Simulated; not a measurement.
# HgH (element-swapped structure): how the settings move a single-point run

How sensitive is a single-point run of HgH (element-swapped structure) to its settings? A reference run comes first, then four runs with altered input.

Computed with an electronic-structure code (reference: DFT PBE, plane waves, PAW, scalar-relativistic, no spin polarisation, unless a step's input says otherwise).

## 1. The structure to begin with

The structure is cubic, space group Pm-3m (No. 221). Conventional cell: a = 3.114 Å, b = 3.114 Å, c = 3.114 Å, α = 90.00°, β = 90.00°, γ = 90.00°. Around H (site symmetry m-3m) lie 8 Hg at 2.70 Å. Hg (site symmetry m-3m) is surrounded by 8 H at 2.70 Å.

As a file:

```xyz
2
Lattice="3.1143 0.0000 0.0000 0.0000 3.1143 0.0000 0.0000 0.0000 3.1143" Properties=species:S:1:pos:R:3 pbc="T T T"
H     1.5572    1.5572    1.5572
Hg    0.0000    0.0000    0.0000
```

## 2. Baseline

input.yaml reads:

```yaml
crystal:
  lattice:
    - [3.11435, 0.0, 0.0]
    - [0.0, 3.11435, 0.0]
    - [0.0, 0.0, 3.11435]
  atoms:
    - { symbol: H, position: [0.5, 0.5, 0.5] }
    - { symbol: Hg, position: [0.0, 0.0, 0.0] }
  symmetry: { tolerance: 0.0003 }
kpoints:
  mp_grid: { grid: [6, 6, 6], shift: [0, 0, 0] }
magnetization:
  spin_polarized: false
scf:
  occupations: { method: gaussian, width: 0.1516 }
hamiltonian:
  pseudopotentials: { kind: paw }
  xc: pbe
basis:
  ecutwfc: 420
output:
  forces: true
  stress: true
  eigenvalues: true
```

Command:

```console
dft run input.yaml --threads 1 --pin off --max-ram 2560MiB --backend cpu --events-out ev --progress --plain --runs-dir out
```

Log:

```text
Warning: RAYON_NUM_THREADS=1 ignored (pool sized by the plan → 1); use --threads N
Engine: dft, x86_64-unknown-linux-gnu
Pseudopotentials: kind: paw
Pseudopotential: H, paw, valence charge 1, recommended cutoff 420 eV (normal), H.paw
Pseudopotential: Hg, paw, valence charge 20, recommended cutoff 420 eV (normal), Hg.paw
Functional definition: PBE
  parameter kappa = 0.804
  parameter beta = 0.06672455060314922
  exchange = pbe_x(kappa = kappa, mu = beta*pi^2/3)
  correlation = pbe_c(beta = beta)
Crystal: 2 atoms, lattice volume = 30.207 Å³
Basis set: ecut = 420 eV, 619 PW (Γ), exchange–correlation on 48×48×48 points (8 copies of the dense FFT grid, shifted against one another)
Bands: 15, of which v1, the nominal top of the filled ones, is band 11 counted from 1 (10 counted from 0)
Symmetry: 48 space group operations
Space group: Pm-3m (ITA 221), of the structure as read, at distance tolerance 9.3e-4 Å
k-points: 20 of 216
Non-local potential: H, projectors of the file, l = 0: 2, l = 1: 1
Non-local potential: Hg, projectors of the file, l = 0: 3, l = 1: 2, l = 2: 2, l = 3: 1
PAW form: soft (Blöchl's): semilocal exchange-correlation on the pseudo side does not see the compensation charge
PAW one-centre angular grid: H, 110 points (default); XC on 64 Gauss nodes
PAW one-centre angular grid: Hg, 590 points (default); XC on 64 Gauss nodes
Initial density: superposition of atomic densities (neutral atoms: chi_scale 0, normalization atom), corrected by the library's trained network
Initial wavefunctions: pseudopotential atomic-orbital guess
Functional: x = pbe(κ = 0.804, μ = 0.2195149727645171), c = pbe(β = 0.06672455060314922)
SCF iter   1: F=—  HF=-13827.573894 eV  |F-HF|=—  |Δ(HF+E_count)|=         —  Δρ=1.40e-3  dr2=4.40e-4  ethr=1.77e-3  ⟨swp⟩=4.8  Hψ=1416  notcnv=0
preconditioner: auto → none  [insulator: Δε(μ)=0.178 eV  Ē_g=13.647 eV  σ=0.152 eV  W_gap=0.59  n_scr=6 (ndim 8)  ℏωp=24.4 eV  f_vac=0.000  D(μ)=1.01/eV (n_scr^D=6)  ε∞_Penn≈4.2]
SCF iter   2: F=—  HF=-13827.574465 eV  |F-HF|=—  |Δ(HF+E_count)|=   5.71e-4  Δρ=3.90e-4  dr2=1.17e-5  ethr=2.09e-6  ⟨swp⟩=2.1  Hψ=588  notcnv=0
SCF iter   3: F=—  HF=-13827.574529 eV  |F-HF|=—  |Δ(HF+E_count)|=   6.31e-5  Δρ=1.45e-4  dr2=1.41e-6  ethr=5.57e-8  ⟨swp⟩=2.5  Hψ=410  notcnv=0
iter 4 did not close the SCF: its close was put off for the readings that it lacked (scf_convergence_deferred on its scf_iter line)
SCF iter   4: F=-13827.574541 eV  HF=-13827.574541 eV  |F-HF|=5.89e-8  |Δ(HF+E_count)|=   1.22e-5  Δρ=1.53e-5  dr2=7.07e-8  ethr=6.72e-9  ⟨swp⟩=2.0  Hψ=414  notcnv=0
iter 5 did not close the SCF: its close was put off for the readings that it lacked (scf_convergence_deferred on its scf_iter line)
SCF iter   5: F=-13827.574541 eV  HF=-13827.574541 eV  |F-HF|=3.14e-9  |Δ(HF+E_count)|=   2.24e-8  Δρ=4.74e-6  dr2=1.55e-9  ethr=3.37e-10  ⟨swp⟩=2.2  Hψ=441  notcnv=0
SCF iter   6: F=-13827.574541 eV  HF=-13827.574541 eV  |F-HF|=1.96e-10  |Δ(HF+E_count)|=   3.13e-9  Δρ=1.25e-6  dr2=2.33e-10  ethr=7.37e-12  ⟨swp⟩=1.9  Hψ=919  notcnv=0
SCF 1 converged in 6 iterations: F = -13827.574541 eV  dr2 = 2.33e-10
SCF converged after 6 iterations
Free energy (F): -13827.574541 eV
Harris-Foulkes:  -13827.574541 eV  (|F-HF|=1.96e-10)
Internal energy: -13827.562614 eV  (E = F + TS)
E sigma→0 (E₀):  -13827.568577 eV
Entropy (-TS):   -0.011927 eV (-5.963 meV/atom)
Fermi energy:    10.922844 eV
--- Per-component energies (eV) ---
  E_band       = -448.559973
  E_kinetic    = 614.583653
  E_local      = -2854.843056  (includes V_loc(G=0)·N_el)
  E_nonlocal   = 74.186364
  E_hartree    = 1216.057676
  E_xc         = -227.903463
  E_vxc        = -271.948932  (∫ρ·V_xc dr)
  E_paw        = -9945.196597  (= ΣΔE_a)
  E_vpaw       = -442.654263  (= ΣTr[D̂ρ^β])
  E_aug_tail   = 0.000118  (compensation charges beyond the density's cutoff)
  E_ewald      = -2704.447309
  E_smearing   = -0.011927  (= −TS)
  E_closure    = 0.000000  (closes the sum)
  Σ components = -13827.574541   (vs F -13827.574541, Δ=0.00e0)
--- Forces (eV/Å), atoms counted from 1 ---
  atom   1  H      0.00000000     0.00000000     0.00000000
  atom   2  Hg    -0.00000000     0.00000000     0.00000000
  max |Σ_I F_I| component: 2.96e-31 eV/Å
--- Stress (GPa, compression-positive) ---
       -2.023186       0.000000       0.000000
        0.000000      -2.023186       0.000000
        0.000000       0.000000      -2.023186
  P = ⅓ Tr σ = -2.0232 GPa (-20.232 kbar)
--- Band table (eV; the first three rows and the last of 20) ---
  k-point 0: bands = ["-103.4256", "-51.8666", "-51.8666", "-51.8666", "2.2914", "3.6223", "3.6223", "5.3056", "5.3056", "5.3056", "14.2958", "19.6976", "19.6976", "19.6976", "25.0156"]
  k-point 1: bands = ["-103.4254", "-51.8739", "-51.8660", "-51.8660", "2.7428", "3.6584", "3.8912", "5.1632", "5.1632", "5.3180", "13.0457", "18.8842", "20.3553", "20.3553", "24.8152"]
  k-point 2: bands = ["-103.4251", "-51.8885", "-51.8650", "-51.8650", "3.5857", "3.7317", "4.8941", "4.8941", "4.9632", "5.3428", "10.3141", "18.2092", "22.0720", "22.0720", "24.3752"]
  k-point 19: bands = ["-103.4236", "-51.8913", "-51.8913", "-51.8913", "4.0025", "4.0025", "4.0025", "5.8227", "5.8227", "10.2047", "14.7546", "15.5303", "15.5303", "15.5303", "20.4336"]
```

Wall time 1.5 s (1 thread of AMD EPYC 7R43 (Zen 3), shared host); peak memory 0.38 GiB.

## 3. Variant: mp_grid.shift [0.5, 0.5, 0.5]

input.yaml, as its differences from that of step 2:

```diff
@@ -10,3 +10,3 @@
 kpoints:
-  mp_grid: { grid: [6, 6, 6], shift: [0, 0, 0] }
+  mp_grid: { grid: [6, 6, 6], shift: [0.5, 0.5, 0.5] }
 magnetization:
```

Command:

```console
dft run input.yaml --threads 1 --pin off --max-ram 2560MiB --backend cpu --events-out ev --progress --plain --runs-dir out
```

Log:

```text
Warning: RAYON_NUM_THREADS=1 ignored (pool sized by the plan → 1); use --threads N
[... 9 set-up lines as earlier in the session ...]
Crystal: 2 atoms, lattice volume = 30.207 Å³
Basis set: ecut = 420 eV, 619 PW (Γ), exchange–correlation on 48×48×48 points (8 copies of the dense FFT grid, shifted against one another)
Bands: 15, of which v1, the nominal top of the filled ones, is band 11 counted from 1 (10 counted from 0)
[... 2 set-up lines as earlier in the session ...]
k-points: 10 of 216
[... 8 set-up lines as earlier in the session ...]
SCF iter   1: F=—  HF=-13827.638633 eV  |F-HF|=—  |Δ(HF+E_count)|=         —  Δρ=2.26e-3  dr2=1.93e-3  ethr=1.77e-3  ⟨swp⟩=4.9  Hψ=712  notcnv=0
preconditioner: auto → none  [insulator: Δε(μ)=0.496 eV  Ē_g=13.624 eV  σ=0.152 eV  W_gap=0.54  n_scr=6 (ndim 8)  ℏωp=24.4 eV  f_vac=0.000  D(μ)=1.00/eV (n_scr^D=6)  ε∞_Penn≈4.2]
SCF iter   2: F=—  HF=-13827.638778 eV  |F-HF|=—  |Δ(HF+E_count)|=   1.45e-4  Δρ=6.53e-4  dr2=8.68e-5  ethr=9.19e-6  ⟨swp⟩=2.1  Hψ=256  notcnv=0
SCF iter   3: F=—  HF=-13827.638807 eV  |F-HF|=—  |Δ(HF+E_count)|=   2.89e-5  Δρ=2.55e-4  dr2=8.97e-6  ethr=4.13e-7  ⟨swp⟩=2.2  Hψ=216  notcnv=0
SCF iter   4: F=—  HF=-13827.638829 eV  |F-HF|=—  |Δ(HF+E_count)|=   2.20e-5  Δρ=1.02e-4  dr2=1.02e-6  ethr=4.27e-8  ⟨swp⟩=2.2  Hψ=195  notcnv=0
iter 5 did not close the SCF: its close was put off for the readings that it lacked (scf_convergence_deferred on its scf_iter line)
SCF iter   5: F=-13827.638834 eV  HF=-13827.638834 eV  |F-HF|=6.95e-8  |Δ(HF+E_count)|=   4.67e-6  Δρ=1.27e-5  dr2=1.78e-8  ethr=4.88e-9  ⟨swp⟩=2.2  Hψ=209  notcnv=0
SCF iter   6: F=-13827.638834 eV  HF=-13827.638834 eV  |F-HF|=6.55e-11  |Δ(HF+E_count)|=   7.14e-8  Δρ=1.32e-6  dr2=2.56e-10  ethr=8.48e-11  ⟨swp⟩=3.7  Hψ=551  notcnv=0
SCF 1 converged in 6 iterations: F = -13827.638834 eV  dr2 = 2.56e-10
SCF converged after 6 iterations
Free energy (F): -13827.638834 eV
Harris-Foulkes:  -13827.638834 eV  (|F-HF|=6.55e-11)
Internal energy: -13827.627419 eV  (E = F + TS)
E sigma→0 (E₀):  -13827.633126 eV
Entropy (-TS):   -0.011415 eV (-5.708 meV/atom)
Fermi energy:    11.009666 eV
--- Per-component energies (eV) ---
  E_band       = -448.019521
  E_kinetic    = 614.702424
  E_local      = -2855.662071  (includes V_loc(G=0)·N_el)
  E_nonlocal   = 74.262817
  E_hartree    = 1216.747594
  E_xc         = -227.932689
  E_vxc        = -271.986217  (∫ρ·V_xc dr)
  E_paw        = -9945.298305  (= ΣΔE_a)
  E_vpaw       = -442.832232  (= ΣTr[D̂ρ^β])
  E_aug_tail   = 0.000121  (compensation charges beyond the density's cutoff)
  E_ewald      = -2704.447309
  E_smearing   = -0.011415  (= −TS)
  E_closure    = -0.000000  (closes the sum)
  Σ components = -13827.638834   (vs F -13827.638834, Δ=0.00e0)
--- Forces (eV/Å), atoms counted from 1 ---
  atom   1  H      0.00000000     0.00000000    -0.00000000
  atom   2  Hg    -0.00000000     0.00000000     0.00000000
  max |Σ_I F_I| component: 9.04e-31 eV/Å
--- Stress (GPa, compression-positive) ---
       -1.657192       0.000000      -0.000000
        0.000000      -1.657192       0.000000
        0.000000       0.000000      -1.657192
  P = ⅓ Tr σ = -1.6572 GPa (-16.572 kbar)
--- Band table (eV; the first three rows and the last of 10) ---
  k-point 0: bands = ["-103.3835", "-51.8288", "-51.8287", "-51.8287", "2.6478", "3.7605", "3.7605", "5.2572", "5.2657", "5.2657", "13.5314", "18.9787", "18.9787", "21.0744", "26.0048"]
  k-point 1: bands = ["-103.3832", "-51.8414", "-51.8279", "-51.8278", "3.4028", "3.8235", "4.3167", "5.0148", "5.0903", "5.2887", "11.8463", "17.5591", "20.1305", "22.1479", "25.5117"]
  k-point 2: bands = ["-103.3829", "-51.8541", "-51.8270", "-51.8269", "3.8892", "4.0063", "4.5915", "4.7782", "5.3107", "6.2705", "9.1341", "17.3850", "21.9940", "22.2839", "24.0932"]
  k-point 9: bands = ["-103.3817", "-51.8502", "-51.8502", "-51.8502", "4.0072", "4.1266", "4.1266", "5.6575", "5.6575", "10.1852", "12.2518", "15.6428", "15.6428", "17.2318", "21.0114"]
```

It took 1.2 s on 1 thread of AMD EPYC 7R43 (Zen 3), shared host; peak memory 0.37 GiB.

Changing the k-point mesh moves the energy by -32.1 meV/atom, and the pressure goes from -2.0 to -1.7 GPa. The energy is not variational in the mesh, so the sign tells nothing.

## 4. Changed: pseudopotentials.kind nc

input.yaml, as its differences from that of step 2:

```diff
@@ -16,3 +16,3 @@
 hamiltonian:
-  pseudopotentials: { kind: paw }
+  pseudopotentials: { kind: nc }
   xc: pbe
```

Command:

```console
dft run input.yaml --threads 1 --pin off --max-ram 2560MiB --backend cpu --events-out ev --progress --plain --runs-dir out
```

Log:

```text
Warning: basis.ecutwfc = 420 eV is below the records' recommended 979.609905 eV, and the density's cutoff is lower with it unless basis.ecutrho_ratio is high enough to keep the records' density cutoff: compare with a run at a higher cutoff
Warning: RAYON_NUM_THREADS=1 ignored (pool sized by the plan → 1); use --threads N
[... 1 set-up line as earlier in the session ...]
Pseudopotentials: kind: nc
Pseudopotential: H, nc, valence charge 1, recommended cutoff 979.609905 eV (normal), H.nc.paw
Pseudopotential: Hg, nc, valence charge 20, recommended cutoff 897.975746 eV (normal), Hg.nc.paw
[... 5 set-up lines as earlier in the session ...]
Crystal: 2 atoms, lattice volume = 30.207 Å³
Basis set: ecut = 420 eV, 619 PW (Γ), exchange–correlation on 48×48×48 points (8 copies of the dense FFT grid, shifted against one another)
Bands: 15, of which v1, the nominal top of the filled ones, is band 11 counted from 1 (10 counted from 0)
[... 2 set-up lines as earlier in the session ...]
k-points: 20 of 216
[... 1 set-up line as earlier in the session ...]
Non-local potential: Hg, projectors of the file, l = 0: 2, l = 1: 2, l = 2: 2, l = 3: 1
Initial density: superposition of atomic densities (chi_scale 0.1, normalization cell), built separately for each of the 2 bonded fragments (scf.initial_density.interfragment_charge_transfer: auto; true builds it for the cell as a whole; a typed value also counts as a typed key of the start: scf.initial_density.chi_scale says what that changes, if anything)
[... 2 set-up lines as earlier in the session ...]
SCF iter   1: F=—  HF=-4538.740870 eV  |F-HF|=—  |Δ(HF+E_count)|=         —  Δρ=8.98e-2  dr2=1.79e0  ethr=3.10e-3  ⟨swp⟩=6.1  Hψ=1607  notcnv=0
preconditioner: auto → none  [insulator: Δε(μ)=0.241 eV  Ē_g=12.908 eV  σ=0.152 eV  W_gap=0.57  n_scr=6 (ndim 8)  ℏωp=24.4 eV  f_vac=0.000  D(μ)=1.03/eV (n_scr^D=6)  ε∞_Penn≈4.6]
SCF iter   2: F=—  HF=-4538.253468 eV  |F-HF|=—  |Δ(HF+E_count)|=   4.87e-1  Δρ=3.93e-2  dr2=1.94e-1  ethr=3.10e-3  ⟨swp⟩=2.9  Hψ=782  notcnv=0  defer=8
SCF iter   3: F=—  HF=-4538.205646 eV  |F-HF|=—  |Δ(HF+E_count)|=   4.78e-2  Δρ=2.14e-2  dr2=1.57e-2  ethr=9.22e-4  ⟨swp⟩=3.0  Hψ=727  notcnv=0  defer=6
SCF iter   4: F=—  HF=-4538.211629 eV  |F-HF|=—  |Δ(HF+E_count)|=   5.98e-3  Δρ=8.94e-4  dr2=1.47e-4  ethr=7.46e-5  ⟨swp⟩=1.9  Hψ=497  notcnv=0  defer=6
SCF iter   5: F=—  HF=-4538.211569 eV  |F-HF|=—  |Δ(HF+E_count)|=   5.95e-5  Δρ=2.08e-4  dr2=9.11e-6  ethr=7.01e-7  ⟨swp⟩=2.3  Hψ=493  notcnv=0  defer=6
SCF iter   6: F=—  HF=-4538.211571 eV  |F-HF|=—  |Δ(HF+E_count)|=   1.46e-6  Δρ=1.10e-4  dr2=1.61e-6  ethr=4.34e-8  ⟨swp⟩=2.0  Hψ=405  notcnv=0  defer=6
SCF iter   7: F=-4538.211570 eV  HF=-4538.211570 eV  |F-HF|=4.43e-10  |Δ(HF+E_count)|=   5.70e-7  Δρ=4.90e-6  dr2=1.84e-9  ethr=4.76e-10  ⟨swp⟩=5.8  Hψ=1573  notcnv=0
SCF 1 converged in 7 iterations: F = -4538.211570 eV  dr2 = 1.84e-9
SCF converged after 7 iterations
Free energy (F): -4538.211570 eV
Harris-Foulkes:  -4538.211570 eV  (|F-HF|=4.43e-10)
Internal energy: -4538.200227 eV  (E = F + TS)
E sigma→0 (E₀):  -4538.205899 eV
Entropy (-TS):   -0.011343 eV (-5.672 meV/atom)
Fermi energy:    11.081122 eV
--- Per-component energies (eV) ---
  E_band       = -455.461289
  E_kinetic    = 1294.459941
  E_local      = -3719.655375  (includes V_loc(G=0)·N_el)
  E_nonlocal   = 166.253176
  E_hartree    = 1181.063018
  E_xc         = -755.873678
  E_vxc        = -558.645927  (∫ρ·V_xc dr)
  E_ewald      = -2704.447309
  E_smearing   = -0.011343  (= −TS)
  E_closure    = 0.000000  (closes the sum)
  Σ components = -4538.211570   (vs F -4538.211570, Δ=0.00e0)
--- Forces (eV/Å), atoms counted from 1 ---
  atom   1  H      0.00000000    -0.00000000    -0.00000000
  atom   2  Hg    -0.00000000     0.00000000    -0.00000000
  max |Σ_I F_I| component: 5.75e-31 eV/Å
--- Stress (GPa, compression-positive) ---
       -3.301507      -0.000000       0.000000
       -0.000000      -3.301507       0.000000
        0.000000       0.000000      -3.301507
  P = ⅓ Tr σ = -3.3015 GPa (-33.015 kbar)
--- Band table (eV; the first three rows and the last of 20) ---
  k-point 0: bands = ["-104.5072", "-52.8714", "-52.8714", "-52.8714", "2.3985", "3.5835", "3.5835", "5.3090", "5.3090", "5.3090", "14.5064", "19.6879", "19.6879", "19.6879", "25.1184"]
  k-point 1: bands = ["-104.4346", "-52.8596", "-52.8596", "-52.8561", "2.8686", "3.7047", "3.9924", "5.2726", "5.2726", "5.3690", "13.2409", "18.9413", "20.3482", "20.3482", "24.9408"]
  k-point 2: bands = ["-104.4453", "-52.8834", "-52.8563", "-52.8563", "3.6521", "3.8204", "4.9906", "4.9906", "5.0199", "5.3878", "10.4671", "18.2667", "22.0591", "22.0591", "24.4710"]
  k-point 19: bands = ["-104.5269", "-52.8994", "-52.8994", "-52.8994", "3.9568", "3.9568", "3.9568", "5.7772", "5.7772", "10.3319", "15.0042", "15.4963", "15.4963", "15.4963", "20.5176"]
```

Run time: 1.1 s. Hardware: 1 thread of AMD EPYC 7R43 (Zen 3), shared host; peak memory 0.29 GiB.

Total energies don't compare across a change of potentials; the pressure goes from -2.0 to -3.3 GPa. The cutoff is far under what these potentials recommend, so these values carry a basis error that can be large.

## 5. Variant: scf.algorithm density_mixing, mixing.algorithm anderson, mixing.beta 0.05

input.yaml, as its differences from that of step 2:

```diff
@@ -15,2 +15,4 @@
   occupations: { method: gaussian, width: 0.1516 }
+  algorithm: density_mixing
+  mixing: { algorithm: anderson, beta: 0.05 }
 hamiltonian:
```

Command:

```console
dft run input.yaml --threads 1 --pin off --max-ram 2560MiB --backend cpu --events-out ev --progress --plain --runs-dir out
```

Log:

```text
Warning: RAYON_NUM_THREADS=1 ignored (pool sized by the plan → 1); use --threads N
[... 9 set-up lines as earlier in the session ...]
Crystal: 2 atoms, lattice volume = 30.207 Å³
Basis set: ecut = 420 eV, 619 PW (Γ), exchange–correlation on 48×48×48 points (8 copies of the dense FFT grid, shifted against one another)
Bands: 15, of which v1, the nominal top of the filled ones, is band 11 counted from 1 (10 counted from 0)
[... 2 set-up lines as earlier in the session ...]
k-points: 20 of 216
[... 8 set-up lines as earlier in the session ...]
SCF iter   1: F=—  HF=-13827.573894 eV  |F-HF|=—  |Δ(HF+E_count)|=         —  Δρ=1.40e-3  dr2=4.40e-4  ethr=1.77e-3  ⟨swp⟩=4.8  Hψ=1416  notcnv=0
preconditioner: auto → none  [insulator: Δε(μ)=0.178 eV  Ē_g=13.647 eV  σ=0.152 eV  W_gap=0.59  n_scr=6 (ndim 8)  ℏωp=24.4 eV  f_vac=0.000  D(μ)=1.01/eV (n_scr^D=6)  ε∞_Penn≈4.2]
SCF iter   2: F=—  HF=-13827.574381 eV  |F-HF|=—  |Δ(HF+E_count)|=   4.87e-4  Δρ=1.30e-3  dr2=3.82e-4  ethr=2.09e-6  ⟨swp⟩=2.0  Hψ=581  notcnv=0  κ⁻¹=1.0e0(r=1)
SCF iter   3: F=—  HF=-13827.574488 eV  |F-HF|=—  |Δ(HF+E_count)|=   1.07e-4  Δρ=3.29e-4  dr2=8.80e-6  ethr=1.82e-6  ⟨swp⟩=2.5  Hψ=404  notcnv=0  κ⁻¹=4.7e-4(r=2)
SCF iter   4: F=—  HF=-13827.574491 eV  |F-HF|=—  |Δ(HF+E_count)|=   3.45e-6  Δρ=3.12e-4  dr2=8.00e-6  ethr=4.19e-8  ⟨swp⟩=1.1  Hψ=302  notcnv=0  κ⁻¹=1.2e-5(r=3)
SCF iter   5: F=—  HF=-13827.574542 eV  |F-HF|=—  |Δ(HF+E_count)|=   5.14e-5  Δρ=1.13e-4  dr2=5.27e-6  ethr=3.81e-8  ⟨swp⟩=2.0  Hψ=423  notcnv=0  κ⁻¹=2.7e-7(r=4)
SCF iter   6: F=—  HF=-13827.574542 eV  |F-HF|=—  |Δ(HF+E_count)|=   8.06e-8  Δρ=1.16e-4  dr2=5.49e-6  ethr=2.51e-8  ⟨swp⟩=1.0  Hψ=294  notcnv=0  κ⁻¹=1.7e-7(r=5)
SCF iter   7: F=-13827.574541 eV  HF=-13827.574541 eV  |F-HF|=1.70e-9  |Δ(HF+E_count)|=   1.54e-6  Δρ=1.31e-5  dr2=3.19e-8  ethr=4.76e-10  ⟨swp⟩=4.2  Hψ=1279  notcnv=0
SCF 1 converged in 7 iterations: F = -13827.574541 eV  dr2 = 3.19e-8
SCF converged after 7 iterations
Stability not checked: this state was not tested for a lower state beside it, because the mixer in use, unlike msr1, does not test its closes by its own steps (another_mixer; see scf.mixing.algorithm and scf.lower_state_search)
Free energy (F): -13827.574541 eV
Harris-Foulkes:  -13827.574541 eV  (|F-HF|=1.70e-9)
Internal energy: -13827.562612 eV  (E = F + TS)
E sigma→0 (E₀):  -13827.568576 eV
Entropy (-TS):   -0.011929 eV (-5.964 meV/atom)
Fermi energy:    10.922842 eV
--- Per-component energies (eV) ---
  E_band       = -448.556926
  E_kinetic    = 614.582844
  E_local      = -2854.836423  (includes V_loc(G=0)·N_el)
  E_nonlocal   = 74.185133
  E_hartree    = 1216.052028
  E_xc         = -227.903471
  E_vxc        = -271.948952  (∫ρ·V_xc dr)
  E_paw        = -9945.195531  (= ΣΔE_a)
  E_vpaw       = -442.653314  (= ΣTr[D̂ρ^β])
  E_aug_tail   = 0.000118  (compensation charges beyond the density's cutoff)
  E_ewald      = -2704.447309
  E_smearing   = -0.011929  (= −TS)
  E_closure    = 0.000000  (closes the sum)
  Σ components = -13827.574541   (vs F -13827.574541, Δ=0.00e0)
--- Forces (eV/Å), atoms counted from 1 ---
  atom   1  H      0.00000000    -0.00000000    -0.00000000
  atom   2  Hg    -0.00000000    -0.00000000     0.00000000
  max |Σ_I F_I| component: 8.22e-32 eV/Å
--- Stress (GPa, compression-positive) ---
       -2.023308       0.000000       0.000000
        0.000000      -2.023308       0.000000
        0.000000       0.000000      -2.023308
  P = ⅓ Tr σ = -2.0233 GPa (-20.233 kbar)
--- Band table (eV; the first three rows and the last of 20) ---
  k-point 0: bands = ["-103.4254", "-51.8664", "-51.8664", "-51.8664", "2.2914", "3.6224", "3.6224", "5.3058", "5.3058", "5.3058", "14.2957", "19.6976", "19.6976", "19.6976", "25.0157"]
  k-point 1: bands = ["-103.4252", "-51.8737", "-51.8658", "-51.8658", "2.7428", "3.6585", "3.8913", "5.1634", "5.1634", "5.3181", "13.0456", "18.8842", "20.3553", "20.3553", "24.8153"]
  k-point 2: bands = ["-103.4249", "-51.8883", "-51.8648", "-51.8648", "3.5858", "3.7318", "4.8943", "4.8943", "4.9633", "5.3429", "10.3141", "18.2092", "22.0720", "22.0720", "24.3753"]
  k-point 19: bands = ["-103.4233", "-51.8911", "-51.8911", "-51.8911", "4.0026", "4.0026", "4.0026", "5.8229", "5.8229", "10.2046", "14.7546", "15.5303", "15.5303", "15.5303", "20.4336"]
```

It took 1.3 s on 1 thread of AMD EPYC 7R43 (Zen 3), shared host; peak memory 0.37 GiB.

Same state: the changed solver and mixing leaves the energy within 0.5 meV/atom. Cost: 7 SCF cycles against 6.

(Part 1 of 2 ends here.)
